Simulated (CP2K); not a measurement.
# GFN1-xTB run of SnH2F (SMILES [F][SnH2])

Aim: the vertical ionisation energy of SnH2F at GFN1-xTB, from 2 runs. 

Program for the calculation: CP2K 2026.2.

5 further runs of the same task are left out: 5 set aside as unsound or not needed. Runs told in other sessions of the task aren't counted.

## 1. The molecule

The species is SnH2F (4 atoms), meant as a doublet with charge 0. SMILES: `[F][SnH2]`. The shape is that of a PBE0-D4/def2-TZVP optimisation.

Bond lengths: F1–Sn2 1.932 Å, Sn2–H3 1.726 Å, Sn2–H4 1.726 Å. Angles: F1–Sn2–H3 103.3°, F1–Sn2–H4 103.3°, H3–Sn2–H4 113.3°.

## 2. A single-point energy at GFN1-xTB

File molecule.xyz:

```xyz
4

F     -1.552600    -0.190000     0.640700
Sn     0.028300    -0.242200    -0.468300
H      1.184100    -1.054400     0.524100
H      0.395700     1.426200    -0.716700
```

File run.inp:

```
&GLOBAL
   PROJECT run
   RUN_TYPE ENERGY
   PRINT_LEVEL MEDIUM
&END GLOBAL
&FORCE_EVAL
   METHOD QUICKSTEP
   &DFT
      CHARGE 0
      MULTIPLICITY 2
      UKS T
      # Quickstep
      &QS
         METHOD XTB
         EPS_DEFAULT 1.0E-10
         &XTB
            GFN_TYPE 1
            CHECK_ATOMIC_CHARGES F
         &END XTB
      &END QS
      # no periodic images
      &POISSON
         PERIODIC NONE
         POISSON_SOLVER ANALYTIC
      &END POISSON
      # SCF settings
      &SCF
         SCF_GUESS ATOMIC
         EPS_SCF 1.0E-07
         MAX_SCF 100
         ADDED_MOS 8
         &DIAGONALIZATION
            ALGORITHM STANDARD
         &END DIAGONALIZATION
         &MIXING
            METHOD BROYDEN_MIXING
            ALPHA 0.3
            NBUFFER 8
         &END MIXING
         &SMEAR ON
            METHOD FERMI_DIRAC
            ELECTRONIC_TEMPERATURE [K] 300
            FIXED_MAGNETIC_MOMENT 1.0
         &END SMEAR
      &END SCF
      &PRINT
         &MOMENTS
            PERIODIC F
            REFERENCE COM
            MAX_MOMENT 1
         &END MOMENTS
         &MO ON
            ENERGIES T
            OCCUPATION_NUMBERS T
            NDIGITS 6
            &EACH
               QS_SCF 0
            &END EACH
            ADD_LAST NUMERIC
         &END MO
         &HIRSHFELD OFF
         &END HIRSHFELD
      &END PRINT
   &END DFT
   # structure
   &SUBSYS
      # box in angstrom
      &CELL
         ABC [angstrom] 18.7 18.5 17.4
         PERIODIC NONE
      &END CELL
      &TOPOLOGY
         COORD_FILE_NAME molecule.xyz
         COORD_FILE_FORMAT XYZ
         &CENTER_COORDINATES
         &END CENTER_COORDINATES
      &END TOPOLOGY
   &END SUBSYS
&END FORCE_EVAL
```

On the command line:

```sh
$ OMP_NUM_THREADS=1 cp2k.psmp -i run.inp -o run.out
```

Log:

```text
CP2K| version string:                                       CP2K version 2026.2
[...]
 GLOBAL| Method name                                                        CP2K
[...]
 GLOBAL| Run type                                                         ENERGY
[...]
                             - Atoms:                                          4
[...]
                             - Spherical basis functions:                     17
[...]
 Number of electrons:                                                          7
[...]
     1 NoMix/Diag. 0.30E+00    0.0     0.71404928        -8.6008676389 -8.60E+00
[...]
    20 Broy./Diag. 0.30E+00    0.0     0.00000001        -8.6679251159 -2.85E-08
  *** SCF run converged in    20 steps ***
[...]
  Fermi energy:                                                -0.33041535283263
[...]
 TB_DIPOLE| Moment [Debye]          2.71653170       0.01371190      -1.69905311
 TB_DIPOLE| Derivative [a.u.]       0.00000000       0.00000000       0.00000000
[...]
 ENERGY| Total FORCE_EVAL ( QS ) energy [hartree]             -8.667925115871695
[...]
```

It took 1.1 s on 1 thread of Intel Xeon 6975P-C (Granite Rapids), shared host; peak memory 0.19 GiB.

## 3. The singlet cation, same level

molecule.xyz is that of step 2.

File run.inp:

```
&global
  project_name run
  run_type ENERGY
  print_level MEDIUM
&end

&force_eval
  method QS
  &dft
    charge 1
    &qs
      method XTB
      eps_default 1.0E-10
      &xtb
        gfn_type 1
        check_atomic_charges F
      &end
    &end
    &poisson
      periodic NONE
      poisson_solver ANALYTIC
    &end
    &scf
      scf_guess ATOMIC
      eps_scf 1.0E-07
      max_scf 100
      added_mos 8
      &diagonalization
        algorithm STANDARD
      &end
      &mixing
        method BROYDEN_MIXING
        alpha 0.3
        nbuffer 8
      &end
      &smear ON
        method FERMI_DIRAC
        electronic_temperature [K] 300
      &end
    &end
    &print
      &moments
        periodic F
        reference COM
        max_moment 1
      &end
      &mo ON
        energies T
        occupation_numbers T
        ndigits 6
        &each
          qs_scf 0
        &end
        add_last NUMERIC
      &end
      &hirshfeld OFF
      &end
    &end
  &end
  &subsys
    &cell
      abc 18.7 18.5 17.4
      periodic NONE
    &end
    &topology
      coord_file_name molecule.xyz
      coord_file_format XYZ
      &center_coordinates
      &end
    &end
  &end
&end
```

On the command line:

```sh
$ OMP_NUM_THREADS=1 cp2k.psmp -i run.inp > run.out 2>&1
```

Log:

```text
CP2K| version string:                                       CP2K version 2026.2
[...]
 GLOBAL| Method name                                                        CP2K
[...]
 GLOBAL| Run type                                                         ENERGY
[...]
                             - Atoms:                                          4
[...]
                             - Spherical basis functions:                     17
[...]
 Number of electrons:                                                         12
[...]
     1 NoMix/Diag. 0.30E+00    0.0     1.56922759        -8.0503421655 -8.05E+00
[...]
    28 Broy./Diag. 0.30E+00    0.0     0.00000007        -8.1488696160  6.86E-07
  *** SCF run converged in    28 steps ***
[...]
  Fermi energy:                                                -0.68286795962455
[...]
 TB_DIPOLE| Moment [Debye]          4.20474458       0.81584037      -1.04086917
 TB_DIPOLE| Derivative [a.u.]       0.00000000       0.00000000       0.00000000
[...]
 ENERGY| Total FORCE_EVAL ( QS ) energy [hartree]             -8.148869616035769
[...]
```

Wall time 1 s (1 thread of Intel Xeon 6975P-C (Granite Rapids), shared host); peak memory 0.19 GiB.

## 4. Results

At GFN1-xTB:

| quantity | value |
| --- | --- |
| doublet SnH2F: total energy | -8.66793 Eh |
| doublet SnH2F: dipole moment (from atomic charges alone) | 3.20 D |
| doublet SnH2F: HOMO energy (highest over α and β) | -10.56 eV |
| doublet SnH2F: LUMO energy (lowest over α and β) | -10.56 eV |
| doublet SnH2F: dispersion energy | -1.50 kJ/mol |
| singlet cation: total energy | -8.14887 Eh |
| singlet cation: HOMO energy | -20.14 eV |
| singlet cation: LUMO energy | -17.67 eV |
| singlet cation: HOMO–LUMO gap | 2.47 eV |
| singlet cation: dispersion energy | -1.50 kJ/mol |
| vertical ionisation energy (to the singlet cation) | 14.124 eV |

In words: The vertical ionisation energy comes to 14.12 eV (326 kcal/mol). Only the singlet of the ionised species was computed; a triplet could lie lower. xTB total energies overstate such differences by several eV unless an empirical shift is taken off; none is applied here. The dipole (doublet SnH2F) comes from point charges on the atoms alone, without atomic dipoles, so it is partial. HOMO and LUMO (doublet SnH2F) coincide because both belong to a partly filled level; that is no closing of a gap.
